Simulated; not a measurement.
# IrRh2: a closer look at a trial structure, part 2 of 2

This session takes a relaxed cell of IrRh2 and sets out to get its elastic tensor and see how the gap depends on the level of theory.

DFT PBE, scalar-relativistic, plane waves, PAW.

## 3. The same geometry with r2SCAN

input.yaml

```yaml
crystal:
  lattice:
    - [2.731432646, 0.0, 0.0]
    - [-1.365716323, 2.3654900602, 0.0]
    - [0.0, 0.0, 13.2257067]
  atoms:
    - { symbol: Ir, position: [0.6666666667, 0.3333333333, 0.332705] }
    - { symbol: Ir, position: [0.6666666667, 0.3333333333, 0.667295] }
    - { symbol: Rh, position: [0.6666666667, 0.3333333333, 0.0] }
    - { symbol: Rh, position: [0.3333333333, 0.6666666667, 0.833183] }
    - { symbol: Rh, position: [0.3333333333, 0.6666666667, 0.166817] }
    - { symbol: Rh, position: [0.3333333333, 0.6666666667, 0.5] }
basis:
  ecutwfc: 500
kpoints:
  mp_grid: { grid: [18, 18, 4] }
  band_path:
    path:
      - [[0.0, 0.0, 0.0], [0.5, 0.0, 0.0], [0.33333333, 0.33333333, 0.0], [0.0, 0.0, 0.0], [0.0, 0.0, 0.5], [0.5, 0.0, 0.5], [0.33333333, 0.33333333, 0.5], [0.0, 0.0, 0.5]]
      - [[0.5, 0.0, 0.5], [0.5, 0.0, 0.0]]
      - [[0.33333333, 0.33333333, 0.5], [0.33333333, 0.33333333, 0.0]]
    npoints: 14
hamiltonian:
  xc: r2scan
scf:
  occupations: { method: gaussian, width: 0.1 }
  n_extra_bands: 15
output:
  forces: true
  stress: true
  eigenvalues: true
  populations: true
  dos: { projected: true, de: 0.02, nscf_kmesh: { grid: [22, 22, 5] } }
  bader: true
  write_density: true
  write_potential: true
  elf: true
  volumetric_format: npy
```

Command:

```sh
> dft run input.yaml --threads 4 --pin off --max-ram 8192MiB --backend cpu --events-out ev --progress --plain --runs-dir out
```

The program printed:

```text
Warning: RAYON_NUM_THREADS=4 ignored (pool sized by the plan → 4); use --threads N
scf.n_extra_bands = 15 over 51 filled bands (N_el = 102.0): the run solves 66 bands
Engine: dft, x86_64-unknown-linux-gnu
Pseudopotentials: kind: paw
Pseudopotential: Ir, paw, valence charge 17, recommended cutoff 500 eV (meta_gga), Ir.paw
Pseudopotential: Rh, paw, valence charge 17, recommended cutoff 500 eV (meta_gga), Rh.paw
Functional definition: r2SCAN
  parameter k0 = 0.174
  parameter k1 = 0.065
  parameter a1 = 4.9479
  exchange = r2scan_x(k0 = k0, k1 = k1, a1 = a1)
  correlation = r2scan_c
Crystal: 6 atoms, lattice volume = 85.454 Å³
Basis set: ecut = 500 eV, 2149 PW (Γ), exchange–correlation on 80×80×400 points (64 copies of the dense FFT grid, shifted against one another)
Bands: 66, of which v1, the nominal top of the filled ones, is band 51 counted from 1 (50 counted from 0)
Symmetry: 12 space group operations
Space group: P-6m2 (ITA 187), of the structure as read, at distance tolerance 4.4e-5 Å
k-points: 111 of 1296 (time reversal used)
Non-local potential: Ir, projectors of the file, l = 0: 3, l = 1: 2, l = 2: 2, l = 3: 1
Non-local potential: Rh, projectors of the file, l = 0: 3, l = 1: 2, l = 2: 2, l = 3: 1
PAW form: soft (Blöchl's): semilocal exchange-correlation on the pseudo side does not see the compensation charge
PAW frozen core: Ir, regenerated for the run's functional (the file was generated under x = pbe(κ = 0.804, μ = 0.2195149727645171), c = pbe(β = 0.06672455060314922))
PAW frozen core: Rh, regenerated for the run's functional (the file was generated under x = pbe(κ = 0.804, μ = 0.2195149727645171), c = pbe(β = 0.06672455060314922))
PAW one-centre angular grid: Ir, 590 points (default); XC on 160 Gauss nodes
PAW one-centre angular grid: Rh, 590 points (default); XC on 160 Gauss nodes
Initial density: superposition of atomic densities (neutral atoms: chi_scale 0, normalization atom), corrected by the library's trained network
Initial wavefunctions: pseudopotential atomic-orbital guess
Functional: x = r2scan, c = r2scan; τ floored in thin density (d = 2e-4 eV/Å³)
SCF iter   1: F=—  HF=-49558.197183 eV  |F-HF|=—  |Δ(HF+E_count)|=         —  Δρ=1.37e-2  dr2=3.84e-1  dr2_τ=9.03e-2  ethr=1.77e-3  ⟨swp⟩=6.0  Hψ=25561  notcnv=0  defer=199
preconditioner: auto → Kerker (q_TF=auto, 2.810 Å⁻¹)  [metal: Δε(μ)=0.007 eV  Ē_g=9.501 eV  σ=0.100 eV  W_gap=0.04  n_scr=28 (ndim 8)  ℏωp=29.5 eV  f_vac=0.000  D(μ)=7.79/eV (n_scr^D=94)]
SCF iter   2: F=—  HF=-49558.289350 eV  |F-HF|=—  |Δ(HF+E_count)|=   9.22e-2  Δρ=1.29e-2  dr2=7.79e-1  dr2_τ=2.28e-2  ethr=3.76e-4  ⟨swp⟩=1.9  Hψ=8757  notcnv=0  defer=647
SCF iter   3: F=—  HF=-49558.281501 eV  |F-HF|=—  |Δ(HF+E_count)|=   7.85e-3  Δρ=6.65e-3  dr2=8.52e-2  dr2_τ=2.95e-3  ethr=3.76e-4  ⟨swp⟩=1.0  Hψ=6671  notcnv=0  defer=647
SCF iter   4: F=—  HF=-49558.286514 eV  |F-HF|=—  |Δ(HF+E_count)|=   5.01e-3  Δρ=3.97e-3  dr2=2.08e-2  dr2_τ=2.71e-3  ethr=8.35e-5  ⟨swp⟩=1.0  Hψ=6671  notcnv=0  defer=647
SCF iter   5: F=—  HF=-49558.287297 eV  |F-HF|=—  |Δ(HF+E_count)|=   7.83e-4  Δρ=9.79e-4  dr2=1.05e-3  dr2_τ=9.90e-5  ethr=2.04e-5  ⟨swp⟩=1.0  Hψ=6671  notcnv=0  defer=647
SCF iter   6: F=—  HF=-49558.287400 eV  |F-HF|=—  |Δ(HF+E_count)|=   1.02e-4  Δρ=5.13e-4  dr2=7.00e-4  dr2_τ=3.52e-5  ethr=1.03e-6  ⟨swp⟩=1.0  Hψ=6672  notcnv=0  defer=647
SCF iter   7: F=—  HF=-49558.287441 eV  |F-HF|=—  |Δ(HF+E_count)|=   4.17e-5  Δρ=2.29e-4  dr2=3.95e-4  dr2_τ=4.58e-6  ethr=6.86e-7  ⟨swp⟩=1.0  Hψ=6671  notcnv=0  defer=647
SCF iter   8: F=—  HF=-49558.287456 eV  |F-HF|=—  |Δ(HF+E_count)|=   1.48e-5  Δρ=8.79e-5  dr2=1.70e-5  dr2_τ=3.27e-7  ethr=3.87e-7  ⟨swp⟩=1.0  Hψ=6671  notcnv=0  defer=647
SCF iter   9: F=—  HF=-49558.287467 eV  |F-HF|=—  |Δ(HF+E_count)|=   1.12e-5  Δρ=4.44e-5  dr2=1.33e-5  dr2_τ=2.04e-7  ethr=1.67e-8  ⟨swp⟩=2.1  Hψ=8484  notcnv=0  defer=648
SCF iter  10: F=—  HF=-49558.287468 eV  |F-HF|=—  |Δ(HF+E_count)|=   3.34e-7  Δρ=1.35e-5  dr2=2.47e-7  dr2_τ=1.57e-8  ethr=1.30e-8  ⟨swp⟩=1.0  Hψ=6671  notcnv=0  defer=648
SCF iter  11: F=-49558.287468 eV  HF=-49558.287468 eV  |F-HF|=2.56e-8  |Δ(HF+E_count)|=   1.74e-7  Δρ=5.22e-6  dr2=4.01e-8  dr2_τ=2.43e-9  ethr=9.80e-11  ⟨swp⟩=13.7  Hψ=47873  notcnv=0
SCF 1 converged in 11 iterations: F = -49558.287468 eV  dr2 = 4.01e-8
NSCF: frozen V_eff on 129 k-points
NSCF: frozen V_eff on 156 k-points
SCF converged after 11 iterations
Free energy (F): -49558.287468 eV
Harris-Foulkes:  -49558.287468 eV  (|F-HF|=2.56e-8)
Internal energy: -49558.248696 eV  (E = F + TS)
E sigma→0 (E₀):  -49558.268082 eV
Entropy (-TS):   -0.038771 eV (-6.462 meV/atom)
Fermi energy:    22.687645 eV
--- Per-component energies (eV) ---
  E_band       = -674.891439
  E_kinetic    = 3534.303619
  E_local      = -8580.343370  (includes V_loc(G=0)·N_el)
  E_nonlocal   = 1569.792436
  E_hartree    = 3086.752293
  E_xc         = -1375.854741
  E_vxc        = -1920.382519  (∫ρ·V_xc dr)
  E_paw        = -32916.061398  (= ΣΔE_a)
  E_vpaw       = -1578.099814  (= ΣTr[D̂ρ^β])
  E_aug_tail   = 0.002655  (compensation charges beyond the density's cutoff)
  E_vtau       = 126.328509  (kinetic-family band-sum trace: ∫τ·v_τ [+ j·A + Jᵃ·Aᵃ] dr)
  E_ewald      = -14874.726567
  E_core_change = -2.113625  (= ΣΔE_core)
  E_smearing   = -0.038771  (= −TS)
  E_closure    = -0.000000  (closes the sum)
  Σ components = -49558.287468   (vs F -49558.287468, Δ=0.00e0)
--- Forces (eV/Å), atoms counted from 1 ---
  atom   1  Ir     0.00000000    -0.00000000    -0.01583354
  atom   2  Ir    -0.00000000    -0.00000000     0.01583354
  atom   3  Rh    -0.00000000    -0.00000000    -0.00000000
  atom   4  Rh     0.00000000     0.00000000    -0.03851512
  atom   5  Rh     0.00000000     0.00000000     0.03851512
  atom   6  Rh     0.00000000     0.00000000     0.00000000
  max |Σ_I F_I| component: 9.25e-18 eV/Å
--- Stress (GPa, compression-positive) ---
       -6.530941      -0.000000      -0.000000
       -0.000000      -6.530941       0.000000
       -0.000000       0.000000      -6.811454
  P = ⅓ Tr σ = -6.6244 GPa (-66.244 kbar)
--- Band table (eV; the first three rows and the last of 111) ---
  k-point 0: bands = ["-72.1239", "-72.1239", "-58.5325", "-58.4890", "-58.4796", "-58.3203", "-28.4226", "-28.3992", "-28.0599", "-28.0599", "-28.0594", "-28.0594", "-25.7790", "-25.6502", "-25.6043", "-25.3125", "-25.3125", "-25.2659", "-25.2659", "-25.2568", "-25.2568", "-25.2483", "-25.1160", "-25.1160", "12.8388", "13.4963", "15.3139", "15.8327", "16.1207", "16.6171", "18.8993", "18.9524", "18.9524", "18.9886", "19.0661", "19.0661", "19.4277", "19.4277", "19.4440", "19.5812", "19.5812", "19.6868", "19.6868", "20.0480", "20.0480", "20.2478", "20.2644", "20.5945", "20.5945", "21.5654", "21.5654", "21.5656", "21.5656", "22.6028", "22.6028", "22.7692", "22.7692", "22.9021", "22.9021", "23.1148", "31.1087", "35.2921", "35.6361", "37.3077", "37.5255", "38.4926"]
  k-point 1: bands = ["-72.1239", "-72.1239", "-58.5325", "-58.4890", "-58.4796", "-58.3203", "-28.4225", "-28.3992", "-28.0599", "-28.0599", "-28.0594", "-28.0594", "-25.7776", "-25.6562", "-25.5995", "-25.3125", "-25.3125", "-25.2659", "-25.2659", "-25.2568", "-25.2568", "-25.2485", "-25.1160", "-25.1160", "12.8594", "13.4546", "15.3469", "15.8094", "16.1975", "16.5808", "18.8816", "18.9593", "18.9593", "19.0465", "19.0675", "19.0675", "19.4013", "19.4088", "19.4088", "19.5396", "19.5396", "19.5951", "19.7503", "19.7503", "20.0224", "20.0224", "20.6838", "20.6838", "21.1331", "21.2286", "21.2286", "21.8923", "21.8923", "22.4920", "22.4920", "22.8101", "22.8101", "22.8225", "22.9070", "22.9070", "31.5009", "33.9224", "36.8293", "37.3396", "37.5725", "38.4328"]
  k-point 2: bands = ["-72.1239", "-72.1239", "-58.5324", "-58.4890", "-58.4796", "-58.3203", "-28.4225", "-28.3992", "-28.0599", "-28.0599", "-28.0594", "-28.0594", "-25.7761", "-25.6615", "-25.5955", "-25.3125", "-25.3125", "-25.2659", "-25.2659", "-25.2568", "-25.2568", "-25.2487", "-25.1160", "-25.1160", "12.8827", "13.4111", "15.3791", "15.7886", "16.2993", "16.5177", "18.9127", "18.9668", "18.9668", "19.0683", "19.0683", "19.0770", "19.2242", "19.3937", "19.3937", "19.4575", "19.5090", "19.5090", "19.8097", "19.8097", "19.9871", "19.9871", "20.8799", "20.8799", "20.9554", "20.9554", "21.8996", "22.1022", "22.1022", "22.2313", "22.3442", "22.3442", "22.8331", "22.8331", "22.9125", "22.9125", "32.4507", "32.6100", "37.3212", "37.3697", "37.6748", "38.3901"]
  k-point 110: bands = ["-72.0723", "-72.0723", "-58.4573", "-58.4044", "-58.4044", "-58.2546", "-28.4968", "-28.4895", "-28.4854", "-28.4836", "-28.3060", "-28.2980", "-25.6739", "-25.6633", "-25.6561", "-25.6535", "-25.6416", "-25.6078", "-25.6074", "-25.5911", "-25.5349", "-25.4428", "-25.3604", "-25.2817", "16.6989", "17.0177", "17.1786", "17.2136", "17.4648", "17.5171", "17.5584", "17.8814", "18.0371", "18.0642", "18.2203", "18.6729", "18.7187", "19.1632", "19.2008", "19.2709", "19.3209", "19.4482", "20.5503", "20.5615", "20.7334", "20.8193", "22.3539", "22.3858", "22.6063", "22.6500", "22.6869", "22.8401", "22.8590", "23.0549", "27.9086", "28.6812", "29.5593", "29.5878", "29.7098", "29.7246", "30.0330", "30.5374", "31.5765", "32.6434", "32.6444", "33.5727"]
--- Löwdin populations: 6 sites ---
  site symbol       q [e]
     0     Ir     16.7500
     1     Ir     16.7500
     2     Rh     16.9250
     3     Rh     16.9239
     4     Rh     16.9239
     5     Rh     16.9536
  spilling = 0.007585 (of n_electrons = 102.000000)
--- Bader charges: 6 sites ---
  site symbol  charge [e]  shift [e]
     0     Ir     -0.0843     0.0003
     1     Ir     -0.0843     0.0003
     2     Rh     -0.0161     0.0000
     3     Rh      0.0482     0.0002
     4     Rh      0.0482     0.0002
     5     Rh      0.0882     0.0003
  estimated error of the sums over rays = 4.7e-4 e
```

It took 2 min on 4 threads of AMD EPYC 7R43 (Zen 3), shared host; peak memory 1.2 GiB.

By site:

```csv
atom,Löwdin electrons,Bader charge (e),Bader volume (Å³)
Ir1,16.75,-0.08,15.0
Ir2,16.75,-0.08,15.0
Rh3,16.93,-0.02,14.3
Rh4,16.92,+0.05,13.8
Rh5,16.92,+0.05,13.8
Rh6,16.95,+0.09,13.5
```

The Löwdin counts miss 0.77 of the 102 electrons, which the atomic orbitals do not span, so they are no charges.

bands.tsv at the labelled points (eV, zero at the Fermi level; the bands nearest the Fermi level):

```tsv
point	band 47	band 48	band 49	band 50	band 51	band 52	band 53	band 54
Γ	-2.42	-2.09	-2.09	-1.12	-1.12	-1.12	-1.12	-0.09
M	0.43	0.46	0.63	0.64	0.64	0.73	1.19	1.19
K	-1.30	-0.15	-0.04	0.08	0.10	0.22	0.23	0.34
Γ	-2.42	-2.09	-2.09	-1.12	-1.12	-1.12	-1.12	-0.09
A	-1.81	-1.81	-1.73	-1.73	-0.79	-0.58	-0.58	-0.46
L	0.16	0.22	0.43	0.46	0.53	0.64	1.19	1.20
H	-0.33	-0.30	-0.08	-0.04	0.00	0.15	0.17	0.37
A	-1.81	-1.81	-1.73	-1.73	-0.79	-0.58	-0.58	-0.46
L	0.16	0.22	0.43	0.46	0.53	0.64	1.19	1.20
M	0.43	0.46	0.63	0.64	0.64	0.73	1.19	1.19
H	-0.33	-0.30	-0.08	-0.04	0.00	0.15	0.17	0.37
K	-1.30	-0.15	-0.04	0.08	0.10	0.22	0.23	0.34
```

States per cell in windows of 1 eV, from dos.tsv and pdos.tsv (zero at the Fermi level):

```
from  to  total  Ir 5d  Rh 5s  Rh 4d
  -8  -7   1.56   0.56   0.22   0.26
  -7  -6   4.38   1.90   0.60   1.52
  -6  -5   7.75   2.64   0.72   4.12
  -5  -4   8.04   2.20   0.34   5.25
  -4  -3   8.86   2.60   0.26   5.73
  -3  -2   9.92   2.40   0.33   6.83
  -2  -1   6.26   1.51   0.20   4.28
  -1   0   6.54   1.71   0.12   4.54
   0   1   9.13   2.93   0.21   5.79
   1   2   1.60   0.50   0.34   0.47
   2   3   1.52   0.29   0.44   0.33
   3   4   1.40   0.18   0.42   0.21
   4   5   1.32   0.11   0.34   0.14
   5   6   1.33   0.08   0.31   0.10
```

Below -8 eV lie 49 or so more states.

Density in a lattice plane of the grid's cell (edges 2.73 and 13.23 Å, at 0.333 of the third edge), which holds Ir and Rh.

Values in e/Å³, 12 rows by 6 columns:
```
 0.29  0.26  0.29  0.40  0.50  0.40
 1.05  2.10  1.19  0.39  0.26  0.38
 0.33  0.29  0.33  0.48  0.59  0.47
 1.17  0.45  1.30  6.89  8.92  6.71
 0.32  0.28  0.32  0.45  0.55  0.45
 1.04  2.07  1.17  0.38  0.26  0.37
 0.32  0.28  0.32  0.45  0.55  0.45
 1.17  0.45  1.30  6.89  8.92  6.71
 0.33  0.29  0.33  0.48  0.59  0.47
 1.05  2.10  1.19  0.39  0.26  0.38
 0.29  0.26  0.29  0.40  0.50  0.40
 1.06  0.36  1.21  7.88 14.29  7.90
```
Columns run along the first of these edges and rows up along the second, over one cell in 6 and 12 even steps from the bottom left corner. Atoms in the plane (fractional): Ir at (0.67, 0.33), Ir at (0.67, 0.67), Rh at (0.67, 0.00).

ELF in the same plane.

Ten even steps from '0' (0.19) to '9' (0.77):
```
000464
000000
242000
121010
101111
122787
223857
111232
000111
242000
000111
111232
223857
122787
101111
121010
242000
000000
000464
212999
```
Columns run along the first of these edges and rows up along the second, over one cell in 6 and 20 even steps from the bottom left corner. Atoms in the plane (fractional): Ir at (0.67, 0.33), Ir at (0.67, 0.67), Rh at (0.67, 0.00).

Both are smooth fields of the valence electrons: close to the nuclei they are not physical.

## 4. Comparison of the levels of theory

```csv
level,gap (eV),pressure (GPa),CPU time,against the first
PBE,0.00,0.0,4.1 min,× 1
r2SCAN,0.00,-6.6,7.8 min,× 1.9
```

All at the geometry relaxed with the first.

## 5. What came out

What follows sums up all 2 parts.

| quantity | value |
| --- | --- |
| gap (r2SCAN) | none (metal) |
| states at the Fermi level (r2SCAN) | 8.21 per eV per cell |
| Bader charges (r2SCAN) | Ir -0.08, Rh -0.02 to +0.09 e |

All levels find a metal. At this fixed cell r2SCAN gives -6.6 GPa, so it would relax to a smaller volume. These runs have no spin-orbit coupling; with Ir it would split and shift bands.
